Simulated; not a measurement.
# KAgCl2 (ordered alloy on rocksalt lattice): testing the settings of optics runs

Which of these optics inputs for KAgCl2 (ordered alloy on rocksalt lattice) end well? Each is run as it stands.

Program: an electronic-structure code. Level of theory: plane waves, PAW; the settings change from run to run, as each input shows. These are calculated values, not measurements.

1 further run of the same task is left out (it didn't finish). Runs told in other sessions of the task aren't counted.

## Step 1: Starting point

Symmetry: R-3m, No. 166, trigonal system. Conventional cell: a = 4.196 Å, b = 4.196 Å, c = 20.015 Å, α = 90.00°, β = 90.00°, γ = 120.00°. K (site symmetry -3m) is surrounded by 6 Cl at 3.08 Å. Around Ag (site symmetry -3m) lie 6 Cl at 2.82 Å. Around Cl (site symmetry 3m) lie 3 Ag at 2.82 Å and 3 K at 3.08 Å.

Structure file:

```
CELL_PARAMETERS angstrom
2.09824 1.21142 6.67169
-2.09824 1.21142 6.67169
0.00000 -2.42284 6.67169
ATOMIC_POSITIONS crystal
K 0.00000 0.00000 0.00000
Ag 0.50000 0.50000 0.50000
Cl 0.23835 0.23835 0.23835
Cl 0.76165 0.76165 0.76165
```

The cell was relaxed beforehand with r2SCAN; those runs aren't shown.

For scale, an earlier run with the standard settings (PBE, 6×6×6, gaussian width 0.1 eV, scissors 0 eV) gave ε∞ 3.63 (xx, yy), 3.47 (zz); tallest peak of ε₂: 4.8 at 8.65 eV.

## Step 2: Run 1

File input.yaml:

```yaml
crystal:
  lattice:
    - [2.0982415914, 1.2114203476, 6.6716870547]
    - [-2.0982415914, 1.2114203476, 6.6716870547]
    - [0.0, -2.4228406952, 6.6716870547]
  atoms:
    - { symbol: K, position: [1.0, 0.0, 0.0] }
    - { symbol: Ag, position: [0.5, 0.5, 0.5] }
    - { symbol: Cl, position: [0.2383450502, 0.2383450502, 0.2383450502] }
    - { symbol: Cl, position: [0.7616549498, 0.7616549498, 0.7616549498] }
kpoints:
  mp_grid: { grid: [4, 4, 4] }
hamiltonian:
  xc: pbesol
scf:
  occupations: { method: fixed }
output:
  optics:
    e_range: [0.5, 6]
    de: 40
    sigma: 0.03
    scissors: 0
    scheme: fermi_dirac
    bands: { spectra_wanted_up_to: 6 }
  write_density: true
  write_potential: true
  elf: true
  volumetric_format: npy
```

The run is started by

```sh
> dft run input.yaml --threads 4 --pin off --max-ram 3686MiB --backend cpu --events-out ev --progress --plain --runs-dir out
```

Standard output, cut to the lines that bear on the results:

```text
Warning: RAYON_NUM_THREADS=4 ignored (pool sized by the plan → 4); use --threads N
[...]
Pseudopotentials: kind: paw
Pseudopotential: K, paw, valence charge 9, recommended cutoff 420 eV (normal), K.paw
Pseudopotential: Ag, paw, valence charge 19, recommended cutoff 420 eV (normal), Ag.paw
Pseudopotential: Cl, paw, valence charge 7, recommended cutoff 420 eV (normal), Cl.paw
Functional definition: PBEsol
[...]
Crystal: 4 atoms, lattice volume = 101.751 Å³
Basis set: ecut = 420 eV, 1961 PW (Γ), FFT grids on a1−a2, a2, −a2+a3
Bands: 26, of which v1, the nominal top of the filled ones, is band 21 counted from 1 (20 counted from 0)
Symmetry: 12 space group operations
Space group: R-3m (ITA 166), of the structure as read, at distance tolerance 4.7e-5 Å
k-points: 13 of 64
[...]
SCF iter   1: F=—  HF=-11164.434817 eV  |F-HF|=—  |Δ(HF+E_count)|=         —  Δρ=5.77e-3  dr2=3.89e-2  ethr=1.77e-3  ⟨swp⟩=4.9  Hψ=1201  notcnv=0  defer=39
[...]
SCF iter  10: F=-11164.423652 eV  HF=-11164.423652 eV  |F-HF|=1.82e-12  |Δ(HF+E_count)|=  2.18e-11  Δρ=4.15e-8  dr2=2.62e-12  ethr=1.00e-12  ⟨swp⟩=8.2  Hψ=1328  notcnv=0
[...]
NSCF: frozen V_eff on 13 k-points
[...]
NSCF: frozen V_eff on 1 k-points
NSCF: frozen V_eff on 1 k-points
NSCF: frozen V_eff on 1 k-points
SCF converged after 10 iterations
Free energy (F): -11164.423652 eV
[...]
E sigma→0 (E₀):  -11164.423652 eV
Fermi energy:    4.565118 eV
[...]
--- Band table (eV; the first three rows and the last of 13) ---
  k-point 0: bands = ["-84.4194", "-48.0039", "-47.9643", "-47.9643", "-23.8360", "-9.4241", "-9.2718", "-7.3681", "-7.3681", "-7.1763", "0.9774", "1.4657", "1.4657", "2.9457", "2.9457", "2.9939", "2.9939", "3.1835", "3.2811", "4.4460", "4.4460", "6.9789", "9.7078", "11.1207", "12.2911", "12.2911"]
[...]
```

Wall time 24 s (4 threads of Intel Xeon Platinum 8259CL at 2.50GHz (Skylake/Cascade Lake), shared host); peak memory 0.74 GiB.

**Diagnosis.** The run ended without an error, but left no usable result. The energy step is wider than the whole range. To mend it, take a step of about 0.05 eV.

## Step 3: Run 2

input.yaml: that of step 2 with these lines changed.

```diff
@@ -11,5 +11,5 @@
 kpoints:
-  mp_grid: { grid: [4, 4, 4] }
+  mp_grid: { grid: [6, 6, 6] }
 hamiltonian:
-  xc: pbesol
+  xc: lda
 scf:
@@ -18,11 +18,7 @@
   optics:
-    e_range: [0.5, 6]
+    e_range: [2, 15]
     de: 40
     sigma: 0.03
-    scissors: 0
+    scissors: 0.6
     scheme: fermi_dirac
-    bands: { spectra_wanted_up_to: 6 }
-  write_density: true
-  write_potential: true
-  elf: true
-  volumetric_format: npy
+    bands: auto
```

The run is started by

```sh
> dft run input.yaml --threads 4 --pin off --max-ram 3686MiB --backend cpu --events-out ev --progress --plain --runs-dir out
```

Standard output, cut to the lines that bear on the results:

```text
Warning: RAYON_NUM_THREADS=4 ignored (pool sized by the plan → 4); use --threads N
[...]
[... 4 set-up lines as earlier in the session ...]
Functional definition: SPW92
[...]
Crystal: 4 atoms, lattice volume = 101.751 Å³
Basis set: ecut = 420 eV, 1961 PW (Γ), FFT grids on a1−a3, a2−a3, a3
Bands: 26, of which v1, the nominal top of the filled ones, is band 21 counted from 1 (20 counted from 0)
[... 2 set-up lines as earlier in the session ...]
k-points: 32 of 216
[...]
SCF iter   1: F=—  HF=-11047.041609 eV  |F-HF|=—  |Δ(HF+E_count)|=         —  Δρ=9.41e-3  dr2=8.71e-2  ethr=1.77e-3  ⟨swp⟩=4.9  Hψ=2964  notcnv=0  defer=94
[...]
SCF iter  10: F=-11047.013859 eV  HF=-11047.013859 eV  |F-HF|=0.00e0  |Δ(HF+E_count)|=  5.46e-12  Δρ=4.06e-8  dr2=2.12e-12  ethr=1.00e-12  ⟨swp⟩=8.7  Hψ=3172  notcnv=0
[...]
NSCF: frozen V_eff on 32 k-points
[...]
NSCF: frozen V_eff on 1 k-points
NSCF: frozen V_eff on 1 k-points
NSCF: frozen V_eff on 1 k-points
SCF converged after 10 iterations
Free energy (F): -11047.013859 eV
[...]
E sigma→0 (E₀):  -11047.013859 eV
Fermi energy:    4.344778 eV
[...]
--- Band table (eV; the first three rows and the last of 32) ---
  k-point 0: bands = ["-84.5944", "-48.2138", "-48.1751", "-48.1751", "-23.8654", "-9.5775", "-9.4255", "-7.5254", "-7.5254", "-7.3327", "0.7398", "1.2357", "1.2357", "2.6874", "2.6874", "2.8011", "2.8011", "2.9948", "3.0317", "4.2197", "4.2197", "6.5972", "9.3689", "10.7329", "11.9332", "11.9332"]
[...]
```

It took 77 s on 4 threads of Intel Xeon Platinum 8259CL at 2.50GHz (Skylake/Cascade Lake), shared host; peak memory 1.3 GiB.

What is wrong: The run ended without an error, but left no usable result. The energy step is wider than the whole range. Cure: take a step of about 0.05 eV.

## Step 4: Run 3

input.yaml: that of step 3 with these lines changed.

```diff
@@ -13,3 +13,3 @@
 hamiltonian:
-  xc: lda
+  xc: pbesol
 scf:
@@ -18,7 +18,12 @@
   optics:
-    e_range: [2, 15]
-    de: 40
-    sigma: 0.03
-    scissors: 0.6
+    e_range: [0.5, 6]
+    de: 0.05
+    sigma: 0.4
+    scissors: 1.5
     scheme: fermi_dirac
     bands: auto
+    kdotp_interpolation: "off"
+  write_density: true
+  write_potential: true
+  elf: true
+  volumetric_format: npy
```

The run is started by

```sh
> dft run input.yaml --threads 4 --pin off --max-ram 3686MiB --backend cpu --events-out ev --progress --plain --runs-dir out
```

Standard output:

```text
Warning: RAYON_NUM_THREADS=4 ignored (pool sized by the plan → 4); use --threads N
basis.fft_grid_basis auto: the FFT boxes are laid along the combinations [[1, -1, 0], [0, 1, 0], [0, -1, 1]] of the cell's own vectors, 4.196, 7.098 and 4.196 Å long. The dense box has 30×48×30 points. Along the cell's own vectors, as sized, it would have 48×48×48, 2.56 times as many. Of the 12 symmetry operations that the crystal satisfies within crystal.symmetry.tolerance (time reversal apart; of a slab, those that keep its plane) the dense box along the cell's own vectors carries 12, and the one as laid loses 8 of those. basis.fft_grid_basis: typed keeps the cell's own vectors: state it where this run's energies or levels are differenced outside the engine with another run's, or held beside a run that keeps those vectors. Those combinations have planes normal to reciprocal vector 3, as the cell's own vectors have. Each planar average written beside output.write_density, output.write_potential has a row for each plane of the box: 30. The volumetric files lie along those combinations, not along the cell's own vectors: a cube or XSF file states them, and fields.json those of NumPy files.
Engine: dft, x86_64-unknown-linux-gnu
[... 5 set-up lines as earlier in the session ...]
  exchange = pbesol_x
  correlation = pbesol_c
Crystal: 4 atoms, lattice volume = 101.751 Å³
Basis set: ecut = 420 eV, 1961 PW (Γ), FFT grids on a1−a2, a2, −a2+a3
Bands: 26, of which v1, the nominal top of the filled ones, is band 21 counted from 1 (20 counted from 0)
[... 2 set-up lines as earlier in the session ...]
k-points: 32 of 216
Non-local potential: K, projectors of the file, l = 0: 3, l = 1: 2, l = 2: 2
Non-local potential: Ag, projectors of the file, l = 0: 3, l = 1: 2, l = 2: 2, l = 3: 1
Non-local potential: Cl, projectors of the file, l = 0: 2, l = 1: 2, l = 2: 2
PAW form: soft (Blöchl's): semilocal exchange-correlation on the pseudo side does not see the compensation charge
PAW frozen core: K, regenerated for the run's functional, and the local potential with it (the file was generated under x = pbe(κ = 0.804, μ = 0.2195149727645171), c = pbe(β = 0.06672455060314922))
PAW frozen core: Ag, regenerated for the run's functional, and the local potential with it (the file was generated under x = pbe(κ = 0.804, μ = 0.2195149727645171), c = pbe(β = 0.06672455060314922))
PAW frozen core: Cl, regenerated for the run's functional, and the local potential with it (the file was generated under x = pbe(κ = 0.804, μ = 0.2195149727645171), c = pbe(β = 0.06672455060314922))
PAW one-centre angular grid: K, 110 points (default); XC on 64 Gauss nodes
PAW one-centre angular grid: Ag, 590 points (default); XC on 64 Gauss nodes
PAW one-centre angular grid: Cl, 110 points (default); XC on 64 Gauss nodes
Initial density: superposition of atomic densities (neutral atoms: chi_scale 0, normalization atom), corrected by the library's trained network
Initial wavefunctions: pseudopotential atomic-orbital guess
Functional: x = pbesol(κ = 0.804, μ = 0.12345679012345678), c = pbesol(β = 0.046)
SCF iter   1: F=—  HF=-11164.436873 eV  |F-HF|=—  |Δ(HF+E_count)|=         —  Δρ=5.80e-3  dr2=3.94e-2  ethr=1.77e-3  ⟨swp⟩=4.9  Hψ=2947  notcnv=0  defer=94
preconditioner: auto → Resta (q_TF=auto, 2.354 Å⁻¹)  ε∞=4.3  [insulator: Δε(μ)=2.329 eV  Ē_g=11.545 eV  n_scr=28 (ndim 8)  ℏωp=20.8 eV  f_vac=0.086  ε∞_Penn≈4.3]
SCF iter   2: F=—  HF=-11164.426580 eV  |F-HF|=—  |Δ(HF+E_count)|=   1.03e-2  Δρ=1.99e-3  dr2=5.06e-3  ethr=9.39e-5  ⟨swp⟩=2.0  Hψ=1446  notcnv=0  defer=96
SCF iter   3: F=—  HF=-11164.425474 eV  |F-HF|=—  |Δ(HF+E_count)|=   1.11e-3  Δρ=6.97e-4  dr2=5.01e-4  ethr=1.20e-5  ⟨swp⟩=2.0  Hψ=1292  notcnv=0  defer=96
SCF iter   4: F=—  HF=-11164.425520 eV  |F-HF|=—  |Δ(HF+E_count)|=   4.64e-5  Δρ=2.49e-4  dr2=6.16e-5  ethr=1.19e-6  ⟨swp⟩=3.0  Hψ=1402  notcnv=0  defer=96
SCF iter   5: F=—  HF=-11164.425571 eV  |F-HF|=—  |Δ(HF+E_count)|=   5.10e-5  Δρ=5.23e-5  dr2=3.02e-6  ethr=1.47e-7  ⟨swp⟩=2.2  Hψ=1149  notcnv=0  defer=53
SCF iter   6: F=—  HF=-11164.425585 eV  |F-HF|=—  |Δ(HF+E_count)|=   1.38e-5  Δρ=9.81e-6  dr2=1.35e-7  ethr=7.20e-9  ⟨swp⟩=2.0  Hψ=1304  notcnv=0  defer=33
SCF iter   7: F=—  HF=-11164.425585 eV  |F-HF|=—  |Δ(HF+E_count)|=   3.51e-7  Δρ=1.86e-6  dr2=3.53e-9  ethr=3.22e-10  ⟨swp⟩=2.0  Hψ=1308  notcnv=0  defer=33
SCF iter   8: F=—  HF=-11164.425585 eV  |F-HF|=—  |Δ(HF+E_count)|=   7.58e-9  Δρ=5.59e-7  dr2=3.81e-10  ethr=8.41e-12  ⟨swp⟩=2.0  Hψ=1312  notcnv=0  defer=34
SCF iter   9: F=—  HF=-11164.425585 eV  |F-HF|=—  |Δ(HF+E_count)|=  3.02e-10  Δρ=1.12e-7  dr2=1.75e-11  ethr=1.00e-12  ⟨swp⟩=2.0  Hψ=1159  notcnv=0  defer=34
SCF iter  10: F=-11164.425585 eV  HF=-11164.425585 eV  |F-HF|=3.64e-12  |Δ(HF+E_count)|=  2.00e-11  Δρ=4.04e-8  dr2=2.51e-12  ethr=1.00e-12  ⟨swp⟩=8.9  Hψ=3273  notcnv=0
SCF 1 converged in 10 iterations: F = -11164.425585 eV  dr2 = 2.51e-12
NSCF: frozen V_eff on 32 k-points
NSCF: frozen V_eff on 1 k-points
NSCF: frozen V_eff on 1 k-points
NSCF: frozen V_eff on 1 k-points
SCF converged after 10 iterations
Free energy (F): -11164.425585 eV
Harris-Foulkes:  -11164.425585 eV  (|F-HF|=3.64e-12)
Internal energy: -11164.425585 eV  (E = F + TS)
E sigma→0 (E₀):  -11164.425585 eV
Fermi energy:    4.564082 eV
--- Per-component energies (eV) ---
  E_band       = -526.725264
  E_kinetic    = 1103.246354
  E_local      = -4718.901312  (includes V_loc(G=0)·N_el)
  E_nonlocal   = 158.253723
  E_hartree    = 2004.586488
  E_xc         = -526.765899
  E_vxc        = -637.653394  (∫ρ·V_xc dr)
  E_paw        = -5883.658882  (= ΣΔE_a)
  E_vpaw       = -440.844183  (= ΣTr[D̂ρ^β])
  E_aug_tail   = 0.000478  (compensation charges beyond the density's cutoff)
  E_ewald      = -3301.774024
  E_core_change = 0.587488  (= ΣΔE_core)
  E_smearing   = -0.000000  (= −TS)
  E_closure    = -0.000000  (closes the sum)
  Σ components = -11164.425585   (vs F -11164.425585, Δ=0.00e0)
--- Band table (eV; the first three rows and the last of 32) ---
  k-point 0: bands = ["-84.4200", "-48.0043", "-47.9650", "-47.9650", "-23.8354", "-9.4256", "-9.2731", "-7.3676", "-7.3676", "-7.1759", "0.9766", "1.4648", "1.4648", "2.9453", "2.9453", "2.9925", "2.9925", "3.1824", "3.2807", "4.4451", "4.4451", "6.9783", "9.7071", "11.1204", "12.2910", "12.2910"]
  k-point 1: bands = ["-84.4200", "-48.0043", "-47.9652", "-47.9650", "-23.8317", "-9.4003", "-9.2350", "-7.3797", "-7.3774", "-7.2229", "1.1455", "1.4845", "1.5240", "2.2431", "2.5878", "2.9681", "3.1261", "3.2524", "3.3961", "4.3076", "4.4155", "7.7123", "10.1048", "11.1285", "11.7335", "12.3162"]
  k-point 2: bands = ["-84.4200", "-48.0042", "-47.9656", "-47.9651", "-23.8241", "-9.3238", "-9.1866", "-7.4116", "-7.4036", "-7.2927", "1.2213", "1.4890", "1.6325", "1.8627", "2.3555", "2.6328", "3.0460", "3.2247", "3.3395", "4.1546", "4.4405", "8.7709", "10.1416", "11.1077", "12.0592", "12.5966"]
  k-point 31: bands = ["-84.4200", "-48.0043", "-47.9650", "-47.9650", "-23.8354", "-9.5456", "-9.1286", "-7.3678", "-7.3678", "-7.2069", "1.3149", "1.5169", "1.5169", "2.5211", "2.8443", "2.8443", "2.9488", "2.9488", "3.3052", "4.5641", "4.5641", "8.0135", "9.1332", "10.5616", "11.9144", "11.9144"]
```

It took 11 s on 4 threads of Intel Xeon Platinum 8259CL at 2.50GHz (Skylake/Cascade Lake), shared host; peak memory 0.66 GiB.

optics.tsv begins:

```
# eps_inf(xx yy zz) = 3.340564 3.340564 3.205003
# eps_inf_bands = all
# eps_inf_summed_bands(xx yy zz) = 3.319730 3.319730 3.184527
# eps_inf_completed(xx yy zz) = 3.340564 3.340564 3.205003
# eps_inf_relative_error = 0.0023
# f_sum_n_eff(xx yy zz) = 30.029400 30.029400 30.096552 of n_electrons = 42.000000
# n_bands = 105
# n_bands_set_by = photon_energy
# valid_up_to_ev = 41.586325
# least_direct_gap_ev = 2.533248e0 at k(fractional) = 0.000000 0.000000 0.000000, k_point = 0, channel = 0, bands = 20 21 (counted from 0)
```

The dielectric function from optics.tsv (yy equals xx), one row in 5:

```tsv
E (eV)	ε₂ xx	ε₂ zz	ε₁ xx	ε₁ zz
2.50	0.00	0.00	3.53	3.35
2.75	0.00	0.00	3.58	3.40
3.00	0.01	0.00	3.64	3.45
3.25	0.01	0.01	3.71	3.50
3.50	0.03	0.02	3.80	3.57
3.75	0.04	0.03	3.90	3.65
4.00	0.07	0.05	4.01	3.74
4.25	0.12	0.09	4.14	3.85
4.50	0.19	0.14	4.29	3.96
4.75	0.28	0.22	4.46	4.08
5.00	0.41	0.31	4.65	4.19
5.25	0.60	0.42	4.85	4.31
5.50	0.85	0.55	5.04	4.43
5.75	1.18	0.71	5.19	4.54
6.00	1.58	0.88	5.29	4.65
```

## Step 5: How the runs ended

| run | settings | ended | result | fault | time |
| --- | --- | --- | --- | --- | --- |
| 1 | PBEsol, 4×4×4, fermi-dirac width 0.03 eV, scissors 0 eV | ended, no usable result |  | the energy step is wider than the whole range | 24 s |
| 2 | LDA, 6×6×6, fermi-dirac width 0.03 eV, scissors 0.6 eV | ended, no usable result |  | the energy step is wider than the whole range | 77 s |
| 3 | PBEsol, 6×6×6, fermi-dirac width 0.4 eV, scissors 1.5 eV | converged | ε∞ 3.34 (xx, yy), 3.21 (zz); tallest peak of ε₂: no peak (range ends at 6.0 eV) |  | 11 s |

**Reading.** 2 ended, no usable result, 1 converged. These values shouldn't be quoted for the material: the settings weren't chosen for accuracy.
